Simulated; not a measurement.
# PtSe2 (CdCl2 (3R octahedral) bulk): from bands to localised orbitals, part 3 of 4

Aim: build maximally localised Wannier functions for PtSe2 (CdCl2 (3R octahedral) bulk) from several sets of trial orbitals, and check spreads and centres, and how well the models interpolate the bands. The runs, in order: PBE, anion s p, 6×6×6; PBE, anion s p, 4×4×4; PBE, anion s p, 8×8×8; PBE, anion p, 6×6×6; PBE, metal d and anion p, 6×6×6; PBE, metal d and anion p, disentangled, 6×6×6; PBE, metal d, 6×6×6; r2SCAN, anion s p, 6×6×6; r2SCAN, anion p, 6×6×6 (level, trial orbitals, Wannier mesh).

Plane waves, PAW; no spin-orbit coupling unless a run is so named. Earlier steps stand in the parts before.

## Step 7: PBE, metal d and anion p, disentangled, 6×6×6

Contents of input.yaml:

```yaml
crystal:
  lattice:
    - [1.845701693, 1.0656163692, 5.7607123441]
    - [-1.845701693, 1.0656163692, 5.7607123441]
    - [0.0, -2.1312327387, 5.760712344]
  atoms:
    - { symbol: Pt, position: [0.0, 0.0, 0.0] }
    - { symbol: Se, position: [0.2567812156, 0.2567812156, 0.2567812156] }
    - { symbol: Se, position: [0.7432187844, 0.7432187844, 0.7432187844] }
kpoints:
  mp_grid: { grid: [6, 6, 6] }
  band_path:
    path:
      - [[0.0, 0.0, 0.0], [0.5, 0.5, 0.5], [0.8105216082999, 0.1894783917001, 0.5]]
      - [[0.5, -0.1894783917001, 0.1894783917001], [0.5, 1.193090730294e-16, 2.176875297441e-16], [0.0, 0.0, 0.0], [0.34473919585, -0.34473919585, 1.490052709759e-17]]
      - [[0.65526080415, 3.364656215669e-17, 0.34473919585], [0.5, -6.633705555787e-17, 0.5], [0.0, 0.0, 0.0]]
    npoints: 10
hamiltonian:
  xc: pbe
scf:
  occupations: { method: fixed }
  n_extra_bands: 11
output:
  forces: false
  stress: false
  eigenvalues: true
  wannier:
    kmesh: [6, 6, 6]
    projections: [{ species: Pt, l: d, shell: 5 }, { species: Se, l: p, shell: 4 }]
    minimise: true
    write_hr: true
    conv_tol: 1.0e-08
    max_iter: 3000
    disentanglement: { window: [0.95, 20.65], frozen_window: [4.95, 12.65] }
```

On the command line:

```bash
$ dft run input.yaml --threads 4 --pin off --max-ram 3686MiB --backend cpu --events-out ev --progress --plain --runs-dir out
```

Output:

```text
Warning: RAYON_NUM_THREADS=4 ignored (pool sized by the plan → 4); use --threads N
basis.fft_grid_basis auto: the FFT boxes are laid along the combinations [[1, 0, -1], [0, 1, -1], [0, 0, 1]] of the cell's own vectors, 3.691, 3.691 and 6.142 Å long. The dense box has 25×25×45 points. Along the cell's own vectors, as sized, it would have 45×45×45, 3.24 times as many. Of the 12 symmetry operations that the crystal satisfies within crystal.symmetry.tolerance (time reversal apart; of a slab, those that keep its plane) the dense box along the cell's own vectors carries 12, and the one as laid loses 8 of those. basis.fft_grid_basis: typed keeps the cell's own vectors: state it where this run's energies or levels are differenced outside the engine with another run's, or held beside a run that keeps those vectors.
scf.n_extra_bands = 11 over 25 filled bands (N_el = 50.0): the run solves 36 bands
Engine: dft, aarch64-unknown-linux-gnu
Pseudopotentials: kind: paw
Pseudopotential: Pt, paw, valence charge 18, recommended cutoff 420 eV (normal), Pt.paw
Pseudopotential: Se, paw, valence charge 16, recommended cutoff 420 eV (normal), Se.paw
Functional definition: PBE
  parameter kappa = 0.804
  parameter beta = 0.06672455060314922
  exchange = pbe_x(kappa = kappa, mu = beta*pi^2/3)
  correlation = pbe_c(beta = beta)
Crystal: 3 atoms, lattice volume = 67.981 Å³
Basis set: ecut = 420 eV, 1321 PW (Γ), FFT grids on a1−a3, a2−a3, a3
Bands: 36, of which v1, the nominal top of the filled ones, is band 25 counted from 1 (24 counted from 0)
Symmetry: 12 space group operations
Space group: R-3m (ITA 166), of the structure as read, at distance tolerance 4.1e-5 Å
k-points: 32 of 216
Non-local potential: Pt, projectors of the file, l = 0: 3, l = 1: 2, l = 2: 2, l = 3: 1
Non-local potential: Se, projectors of the file, l = 0: 2, l = 1: 2, l = 2: 3, l = 3: 1
PAW form: soft (Blöchl's): semilocal exchange-correlation on the pseudo side does not see the compensation charge
PAW one-centre angular grid: Pt, 590 points (default); XC on 64 Gauss nodes
PAW one-centre angular grid: Se, 590 points (default); XC on 64 Gauss nodes
Initial density: superposition of atomic densities (neutral atoms: chi_scale 0, normalization atom), corrected by the library's trained network
Initial wavefunctions: pseudopotential atomic-orbital guess
Functional: x = pbe(κ = 0.804, μ = 0.2195149727645171), c = pbe(β = 0.06672455060314922)
SCF iter   1: F=—  HF=-23462.308835 eV  |F-HF|=—  |Δ(HF+E_count)|=         —  Δρ=2.99e-3  dr2=4.51e-3  ethr=1.77e-3  ⟨swp⟩=4.1  Hψ=3834  notcnv=0  defer=282
preconditioner: auto → Resta (q_TF=auto, 2.592 Å⁻¹)  ε∞=3.5  [insulator: Δε(μ)=0.724 eV  Ē_g=13.422 eV  n_scr=22 (ndim 8)  ℏωp=21.1 eV  f_vac=0.113  ε∞_Penn≈3.5]
SCF iter   2: F=—  HF=-23462.309605 eV  |F-HF|=—  |Δ(HF+E_count)|=   7.69e-4  Δρ=1.29e-3  dr2=1.47e-3  ethr=9.02e-6  ⟨swp⟩=2.0  Hψ=1812  notcnv=0  defer=288
SCF iter   3: F=—  HF=-23462.309659 eV  |F-HF|=—  |Δ(HF+E_count)|=   5.42e-5  Δρ=7.90e-4  dr2=3.60e-4  ethr=2.93e-6  ⟨swp⟩=2.0  Hψ=1177  notcnv=0  defer=288
SCF iter   4: F=—  HF=-23462.309767 eV  |F-HF|=—  |Δ(HF+E_count)|=   1.08e-4  Δρ=1.45e-4  dr2=1.65e-5  ethr=7.20e-7  ⟨swp⟩=2.0  Hψ=1372  notcnv=0  defer=288
SCF iter   5: F=—  HF=-23462.309785 eV  |F-HF|=—  |Δ(HF+E_count)|=   1.82e-5  Δρ=4.57e-5  dr2=2.75e-6  ethr=3.29e-8  ⟨swp⟩=2.0  Hψ=1324  notcnv=0  defer=190
SCF iter   6: F=—  HF=-23462.309787 eV  |F-HF|=—  |Δ(HF+E_count)|=   1.80e-6  Δρ=1.90e-5  dr2=3.56e-7  ethr=5.51e-9  ⟨swp⟩=2.8  Hψ=1589  notcnv=0  defer=218
SCF iter   7: F=-23462.309787 eV  HF=-23462.309787 eV  |F-HF|=2.14e-9  |Δ(HF+E_count)|=   6.20e-7  Δρ=4.99e-6  dr2=2.35e-8  ethr=2.00e-10  ⟨swp⟩=9.3  Hψ=5798  notcnv=0
SCF 1 converged in 7 iterations: F = -23462.309787 eV  dr2 = 2.35e-8
NSCF: frozen V_eff on 73 k-points
NSCF: frozen V_eff on 35 k-points
the Wannier pass solved 35 of the 216 points of its mesh, and has the states at the others by symmetry: states obtained by the crystal's operations at points that were solved too leave a residual of 3.33e-13 eV (read by the count's bands and the next), within 8.33e-6 eV
NSCF: frozen V_eff on 35 k-points
the Wannier pass solved 35 of the 216 points of its mesh, and has the states at the others by symmetry: states obtained by the crystal's operations at points that were solved too leave a residual of 4.14e-13 eV (read by the count's bands and the next), within 8.33e-6 eV
SCF converged after 7 iterations
Free energy (F): -23462.309787 eV
Harris-Foulkes:  -23462.309787 eV  (|F-HF|=2.14e-9)
Internal energy: -23462.309787 eV  (E = F + TS)
E sigma→0 (E₀):  -23462.309787 eV
Fermi energy:    10.954910 eV
--- Per-component energies (eV) ---
  E_band       = -1048.796409
  E_kinetic    = 874.596190
  E_local      = -7747.012135  (includes V_loc(G=0)·N_el)
  E_nonlocal   = -990.918818
  E_hartree    = 3583.508913
  E_xc         = -470.468949
  E_vxc        = -499.575653  (∫ρ·V_xc dr)
  E_paw        = -13277.682135  (= ΣΔE_a)
  E_vpaw       = 147.088146  (= ΣTr[D̂ρ^β])
  E_aug_tail   = -0.000966  (compensation charges beyond the density's cutoff)
  E_ewald      = -5434.331887
  E_smearing   = -0.000000  (= −TS)
  E_closure    = 0.000000  (closes the sum)
  Σ components = -23462.309787   (vs F -23462.309787, Δ=0.00e0)
--- Band table (eV; the first three rows and the last of 32) ---
  k-point 0: bands = ["-88.1378", "-42.3636", "-42.3636", "-42.3184", "-37.0446", "-37.0446", "-37.0428", "-37.0428", "-37.0174", "-37.0174", "-37.0143", "-37.0143", "-37.0052", "-37.0046", "-3.8986", "-1.8024", "4.6014", "5.1778", "5.1778", "7.4247", "7.4247", "8.8169", "10.4218", "10.4218", "10.9549", "13.2285", "13.2285", "15.2620", "15.5934", "18.5511", "18.5511", "21.7985", "22.1912", "22.1912", "22.4754", "22.6157"]
  k-point 1: bands = ["-88.1377", "-42.3664", "-42.3644", "-42.3182", "-37.0443", "-37.0442", "-37.0432", "-37.0428", "-37.0171", "-37.0169", "-37.0150", "-37.0144", "-37.0050", "-37.0046", "-3.5934", "-1.8570", "4.9133", "5.2785", "5.3406", "6.9470", "7.2588", "8.3524", "9.8434", "10.3745", "10.7405", "12.1303", "12.8465", "16.4793", "16.7293", "18.3565", "19.6442", "20.4531", "21.6058", "22.1095", "22.6197", "23.7365"]
  k-point 2: bands = ["-88.1376", "-42.3721", "-42.3660", "-42.3178", "-37.0441", "-37.0439", "-37.0435", "-37.0428", "-37.0164", "-37.0164", "-37.0157", "-37.0148", "-37.0048", "-37.0046", "-2.8565", "-1.9699", "4.9206", "5.5622", "5.7448", "6.1920", "7.3613", "7.9489", "8.7232", "9.6024", "9.6718", "12.1224", "12.7055", "15.8785", "17.6151", "19.6185", "20.3011", "20.7850", "21.0194", "21.7595", "22.8469", "24.0113"]
  k-point 31: bands = ["-88.1378", "-42.3636", "-42.3636", "-42.3184", "-37.0446", "-37.0446", "-37.0428", "-37.0428", "-37.0172", "-37.0172", "-37.0145", "-37.0145", "-37.0051", "-37.0047", "-3.6938", "-2.2088", "5.1989", "5.1989", "5.5605", "7.4274", "7.4274", "8.6740", "9.3209", "10.2352", "10.2352", "13.4151", "13.4151", "16.0579", "17.1755", "19.0317", "19.0317", "19.8411", "22.3424", "22.7949", "22.7949", "23.4771"]
Wannier search: line search 1 of at most 3000: gauge-dependent spread (as the search counts it) 0.9327140 Å², largest recent change 2.0e-1 Å² and fall left 6.1e-5 Å² against conv_tol 1.0e-8 Å², 0 stops escaped
```

Run time: 7.5 s. Hardware: 4 threads of Arm Neoverse V2, shared host; peak memory 0.54 GiB.

The windows are typed on the program's own energy scale, on which the last band filled by count tops at 10.97 eV.

The head of wannier.spreads.toml:

```toml
omega_i_ang2 = 17.74204384907283
omega_d_ang2 = 0.006491508267945346
omega_od_ang2 = 0.923633705486502
omega_total_ang2 = 18.672169062827276
least_projectability = 0.6411430216529372
b_vectors_match_mmn = true
n_iter = 80
converged = true
rejected_fitted_steps = 3
dis_converged = true
dis_n_iter = 87
dis_n_moved = 0
dis_level_miss = 0.002334672476323187
```

The functions (centres in Å, on-site energies from the top of the filled bands):

```
 n       x       y       z  spread (Å²)  on-site (eV)  nearest atoms  distance (Å)
 1   0.000   0.000   0.000        1.075        -3.363            Pt1          0.00
 2   0.000   0.000   0.000        1.410        -2.307            Pt1          0.00
 3   0.000   0.000   0.000        1.412        -2.307            Pt1          0.00
 4   0.000   0.000   0.000        1.075        -3.361            Pt1          0.00
 5   0.000   0.000   0.000        1.069        -3.374            Pt1          0.00
 6   0.000   0.000   4.360        2.045        -2.227            Se2          0.08
 7  -0.045   0.042   4.538        2.135        -2.674            Se2          0.12
 8   0.044  -0.042   4.538        2.135        -2.675            Se2          0.12
 9   0.000   0.000  12.922        2.045        -2.227            Se3          0.08
10  -0.037  -0.049  12.744        2.135        -2.674            Se3          0.12
11   0.036   0.049  12.744        2.135        -2.675            Se3          0.12
```

The largest hoppings ⟨m, 0|H|n, R⟩, one of each Hermitian pair (signs follow the phases of the functions):

```
 m  n       R  distance (Å)  t (eV)
 7  2   0 1 0          2.40  -1.505
11  3   1 1 0          2.41   1.477
 8  3   0 0 1          2.42  -1.403
10  2   0 1 1          2.41   1.168
11  2   1 0 1          2.45  -1.156
10  3   0 1 1          2.41   1.082
 8  2   1 0 0          2.44  -0.973
10  2   1 0 1          2.46   0.966
 8  3   1 0 0          2.44  -0.866
 6  3   0 0 1          2.55   0.850
 9  3   1 1 0          2.55  -0.845
 9  2   1 0 1          2.55  -0.826
 6  2   0 1 0          2.55   0.804
 8  8  1 0 -1          3.69   0.708
```

Interpolated bands at the corners of the path, eV from the top of the filled bands (the lowest 3 left out):

```
point     e4     e5     e6     e7     e8     e9   e10   e11
    Γ  -3.55  -3.55  -2.16  -0.55  -0.55  -0.02  2.26  2.26
    T  -3.54  -3.54  -2.30  -1.65  -0.74  -0.74  2.44  2.44
  H_2  -4.40  -4.07  -3.18  -2.88  -1.73  -1.46  0.98  1.37
  H_0  -4.40  -4.07  -3.18  -2.88  -1.73  -1.46  0.98  1.37
    L  -4.34  -2.96  -2.93  -2.58  -2.48  -2.34  1.34  1.80
    Γ  -3.55  -3.55  -2.16  -0.55  -0.55  -0.02  2.26  2.26
  S_0  -4.30  -4.14  -3.20  -2.94  -1.64  -1.57  0.94  1.35
  S_2  -4.30  -4.14  -3.20  -2.94  -1.64  -1.57  0.94  1.35
    F  -4.45  -3.06  -2.96  -2.63  -2.58  -1.79  2.35  2.38
    Γ  -3.55  -3.55  -2.16  -0.55  -0.55  -0.02  2.26  2.26
```

Along the path each interpolated band stays within 0.11, 0.01, 0.01, 0.02, 0.01, 0.01, 0.02, 0.03, 0.02, 0.08, 0.05 eV of the nearest computed level, from the lowest band up; bands outside the frozen window needn't match, and between the mesh's points a coarse mesh lets the others stray too.

## Step 8: PBE, metal d, 6×6×6

input.yaml: that of step 7 with these lines changed.

```diff
@@ -21,3 +21,3 @@
   occupations: { method: fixed }
-  n_extra_bands: 11
+  n_extra_bands: 6
 output:
@@ -28,3 +28,3 @@
     kmesh: [6, 6, 6]
-    projections: [{ species: Pt, l: d, shell: 5 }, { species: Se, l: p, shell: 4 }]
+    projections: [{ species: Pt, l: d, shell: 5 }]
     minimise: true
@@ -33,2 +33 @@
     max_iter: 3000
-    disentanglement: { window: [0.95, 20.65], frozen_window: [4.95, 12.65] }
```

On the command line:

```bash
$ dft run input.yaml --threads 4 --pin off --max-ram 3686MiB --backend cpu --events-out ev --progress --plain --runs-dir out
```

Output:

```text
Warning: RAYON_NUM_THREADS=4 ignored (pool sized by the plan → 4); use --threads N
basis.fft_grid_basis auto: the FFT boxes are laid along the combinations [[1, 0, -1], [0, 1, -1], [0, 0, 1]] of the cell's own vectors, 3.691, 3.691 and 6.142 Å long. The dense box has 25×25×45 points. Along the cell's own vectors, as sized, it would have 45×45×45, 3.24 times as many. Of the 12 symmetry operations that the crystal satisfies within crystal.symmetry.tolerance (time reversal apart; of a slab, those that keep its plane) the dense box along the cell's own vectors carries 12, and the one as laid loses 8 of those. basis.fft_grid_basis: typed keeps the cell's own vectors: state it where this run's energies or levels are differenced outside the engine with another run's, or held beside a run that keeps those vectors.
scf.n_extra_bands = 6 over 25 filled bands (N_el = 50.0): the run solves 31 bands
[... 9 set-up lines as earlier in the session ...]
Crystal: 3 atoms, lattice volume = 67.981 Å³
Basis set: ecut = 420 eV, 1321 PW (Γ), FFT grids on a1−a3, a2−a3, a3
Bands: 31, of which v1, the nominal top of the filled ones, is band 25 counted from 1 (24 counted from 0)
[... 2 set-up lines as earlier in the session ...]
k-points: 32 of 216
[... 8 set-up lines as earlier in the session ...]
SCF iter   1: F=—  HF=-23462.308582 eV  |F-HF|=—  |Δ(HF+E_count)|=         —  Δρ=2.98e-3  dr2=4.45e-3  ethr=1.77e-3  ⟨swp⟩=4.0  Hψ=3294  notcnv=0  defer=125
preconditioner: auto → Resta (q_TF=auto, 2.592 Å⁻¹)  ε∞=5.0  [insulator: Δε(μ)=0.724 eV  Ē_g=10.628 eV  n_scr=22 (ndim 8)  ℏωp=21.1 eV  f_vac=0.113  ε∞_Penn≈5.0]
SCF iter   2: F=—  HF=-23462.309579 eV  |F-HF|=—  |Δ(HF+E_count)|=   9.97e-4  Δρ=1.29e-3  dr2=1.36e-3  ethr=8.91e-6  ⟨swp⟩=2.0  Hψ=1655  notcnv=0  defer=128
SCF iter   3: F=—  HF=-23462.309663 eV  |F-HF|=—  |Δ(HF+E_count)|=   8.31e-5  Δρ=7.41e-4  dr2=3.94e-4  ethr=2.72e-6  ⟨swp⟩=2.0  Hψ=1089  notcnv=0  defer=128
SCF iter   4: F=—  HF=-23462.309760 eV  |F-HF|=—  |Δ(HF+E_count)|=   9.75e-5  Δρ=1.44e-4  dr2=1.60e-5  ethr=7.87e-7  ⟨swp⟩=2.0  Hψ=1350  notcnv=0  defer=128
SCF iter   5: F=—  HF=-23462.309784 eV  |F-HF|=—  |Δ(HF+E_count)|=   2.39e-5  Δρ=3.82e-5  dr2=2.22e-6  ethr=3.20e-8  ⟨swp⟩=2.0  Hψ=1287  notcnv=0  defer=57
SCF iter   6: F=—  HF=-23462.309787 eV  |F-HF|=—  |Δ(HF+E_count)|=   2.94e-6  Δρ=1.60e-5  dr2=2.26e-7  ethr=4.43e-9  ⟨swp⟩=2.0  Hψ=1607  notcnv=0  defer=82
SCF iter   7: F=-23462.309787 eV  HF=-23462.309787 eV  |F-HF|=8.32e-8  |Δ(HF+E_count)|=   3.65e-7  Δρ=6.66e-6  dr2=3.53e-8  ethr=2.00e-10  ⟨swp⟩=8.2  Hψ=4076  notcnv=0
SCF 1 converged in 7 iterations: F = -23462.309787 eV  dr2 = 3.53e-8
NSCF: frozen V_eff on 73 k-points
NSCF: frozen V_eff on 35 k-points
the Wannier pass solved 35 of the 216 points of its mesh, and has the states at the others by symmetry: states obtained by the crystal's operations at points that were solved too leave a residual of 3.63e-13 eV (read by the count's bands and the next), within 8.33e-6 eV
SCF converged after 7 iterations
Free energy (F): -23462.309787 eV
Harris-Foulkes:  -23462.309787 eV  (|F-HF|=8.32e-8)
Internal energy: -23462.309787 eV  (E = F + TS)
E sigma→0 (E₀):  -23462.309787 eV
Fermi energy:    10.954832 eV
--- Per-component energies (eV) ---
  E_band       = -1048.812334
  E_kinetic    = 874.597524
  E_local      = -7747.022690  (includes V_loc(G=0)·N_el)
  E_nonlocal   = -990.925811
  E_hartree    = 3583.517923
  E_xc         = -470.469368
  E_vxc        = -499.576102  (∫ρ·V_xc dr)
  E_paw        = -13277.674512  (= ΣΔE_a)
  E_vpaw       = 147.084114  (= ΣTr[D̂ρ^β])
  E_aug_tail   = -0.000966  (compensation charges beyond the density's cutoff)
  E_ewald      = -5434.331887
  E_smearing   = -0.000000  (= −TS)
  E_closure    = -0.000000  (closes the sum)
  Σ components = -23462.309787   (vs F -23462.309787, Δ=0.00e0)
--- Band table (eV; the first three rows and the last of 32) ---
  k-point 0: bands = ["-88.1379", "-42.3637", "-42.3637", "-42.3185", "-37.0452", "-37.0452", "-37.0434", "-37.0434", "-37.0181", "-37.0181", "-37.0149", "-37.0149", "-37.0058", "-37.0053", "-3.8987", "-1.8025", "4.6013", "5.1777", "5.1777", "7.4246", "7.4246", "8.8168", "10.4217", "10.4217", "10.9548", "13.2284", "13.2284", "15.2619", "15.5934", "18.5510", "18.5510"]
  k-point 1: bands = ["-88.1379", "-42.3665", "-42.3645", "-42.3183", "-37.0450", "-37.0449", "-37.0439", "-37.0435", "-37.0178", "-37.0175", "-37.0156", "-37.0151", "-37.0057", "-37.0052", "-3.5935", "-1.8571", "4.9132", "5.2784", "5.3405", "6.9469", "7.2587", "8.3523", "9.8433", "10.3744", "10.7405", "12.1302", "12.8464", "16.4793", "16.7292", "18.3565", "19.6441"]
  k-point 2: bands = ["-88.1377", "-42.3722", "-42.3661", "-42.3179", "-37.0448", "-37.0445", "-37.0441", "-37.0434", "-37.0171", "-37.0171", "-37.0163", "-37.0155", "-37.0054", "-37.0052", "-2.8566", "-1.9700", "4.9205", "5.5621", "5.7447", "6.1919", "7.3612", "7.9488", "8.7231", "9.6024", "9.6717", "12.1223", "12.7055", "15.8785", "17.6150", "19.6184", "20.3011"]
  k-point 31: bands = ["-88.1379", "-42.3637", "-42.3637", "-42.3185", "-37.0452", "-37.0452", "-37.0434", "-37.0434", "-37.0179", "-37.0179", "-37.0152", "-37.0152", "-37.0057", "-37.0054", "-3.6939", "-2.2089", "5.1988", "5.1988", "5.5604", "7.4273", "7.4273", "8.6739", "9.3209", "10.2351", "10.2351", "13.4150", "13.4150", "16.0579", "17.1755", "19.0316", "19.0316"]
Wannier search: line search 1 of at most 3000: gauge-dependent spread (as the search counts it) 2.1800029 Å², largest recent change 1.5e-1 Å² and fall left 2.6e-4 Å² against conv_tol 1.0e-8 Å², 0 stops escaped
```

Wall time 2.9 s (4 threads of Arm Neoverse V2, shared host); peak memory 0.43 GiB.

wannier.win, as written (k points left out):

```
! dft wannier90 interface
! projections by site (counted from 0) and shell: 0 5D
! states of the run's bands (counted from 1): combinations of 17-23
! their least projectability: 0.4598
num_bands = 5
num_wann  = 5
num_iter  = 2000
conv_tol = 1e-8
conv_window = 5
guiding_centres = true
write_hr = true

begin unit_cell_cart
Ang
  1.84570169300234  1.0656163691585492  5.760712344092582
  -1.84570169300234  1.0656163691585492  5.760712344092582
  0.0  -2.131232738737398  5.760712344014835
end unit_cell_cart

begin atoms_frac
Pt  0.0  0.0  0.0
Se  0.2567812156  0.2567812156  0.2567812156
Se  0.7432187844  0.7432187844  0.7432187844
end atoms_frac

mp_grid = 6 6 6
```

wannier.win names the bands that the functions span: combinations of 17-23 (counted from 1; 25 are filled). Combinations are drawn from entangled bands, so such a model needn't follow any one band.

The head of wannier.spreads.toml:

```toml
omega_i_ang2 = 19.17624647642377
omega_d_ang2 = 0.000000000029634096853849075
omega_od_ang2 = 2.093890983607668
omega_total_ang2 = 21.270137460061072
least_projectability = 0.45977136868418067
b_vectors_match_mmn = true
n_iter = 86
converged = true
rejected_fitted_steps = 1
```

The functions (centres in Å, on-site energies from the top of the filled bands):

```
n      x      y      z  spread (Å²)  on-site (eV)  nearest atoms  distance (Å)
1  0.000  0.000  0.000        4.308        -4.627            Pt1          0.00
2  0.000  0.000  0.000        4.233        -4.646            Pt1          0.00
3  0.000  0.000  0.000        4.196        -4.430            Pt1          0.00
4  0.000  0.000  0.000        4.260        -4.430            Pt1          0.00
5  0.000  0.000  0.000        4.274        -4.254            Pt1          0.00
```

The largest hoppings ⟨m, 0|H|n, R⟩, one of each Hermitian pair (signs follow the phases of the functions):

```
m  n       R  distance (Å)  t (eV)
5  5  1 0 -1          3.69  -0.396
4  4  1 -1 0          3.69  -0.349
1  1  0 1 -1          3.69  -0.333
3  3  0 1 -1          3.69  -0.271
2  2  1 -1 0          3.69  -0.251
1  3   0 0 0          0.00  -0.246
1  2   0 0 0          0.00  -0.233
3  4   0 0 0          0.00  -0.208
2  4   0 0 0          0.00   0.208
2  2  0 1 -1          3.69   0.190
4  3  0 1 -1          3.69  -0.183
3  4  0 1 -1          3.69  -0.183
2  1  1 0 -1          3.69  -0.182
1  2  1 0 -1          3.69  -0.182
```

Interpolated bands at the corners of the path, eV from the top of the filled bands:

```
point     e1     e2     e3     e4     e5
    Γ  -5.79  -5.79  -4.50  -3.55  -3.55
    T  -5.77  -5.77  -5.01  -3.54  -3.54
  H_2  -5.73  -5.47  -4.28  -4.10  -3.13
  H_0  -5.73  -5.47  -4.28  -4.10  -3.13
    L  -5.39  -4.99  -3.68  -2.96  -2.93
    Γ  -5.79  -5.79  -4.50  -3.55  -3.55
  S_0  -5.74  -5.47  -4.17  -4.15  -3.15
  S_2  -5.75  -5.48  -4.17  -4.15  -3.15
    F  -5.33  -4.50  -3.32  -3.00  -2.96
    Γ  -5.79  -5.79  -4.50  -3.55  -3.55
```

Along the path each interpolated band stays within 0.34, 0.41, 1.10, 0.49, 0.62 eV of the nearest computed level, from the lowest band up.

Misses of an eV or more mean that the model does not follow those bands.

[end of part 3 of 4]
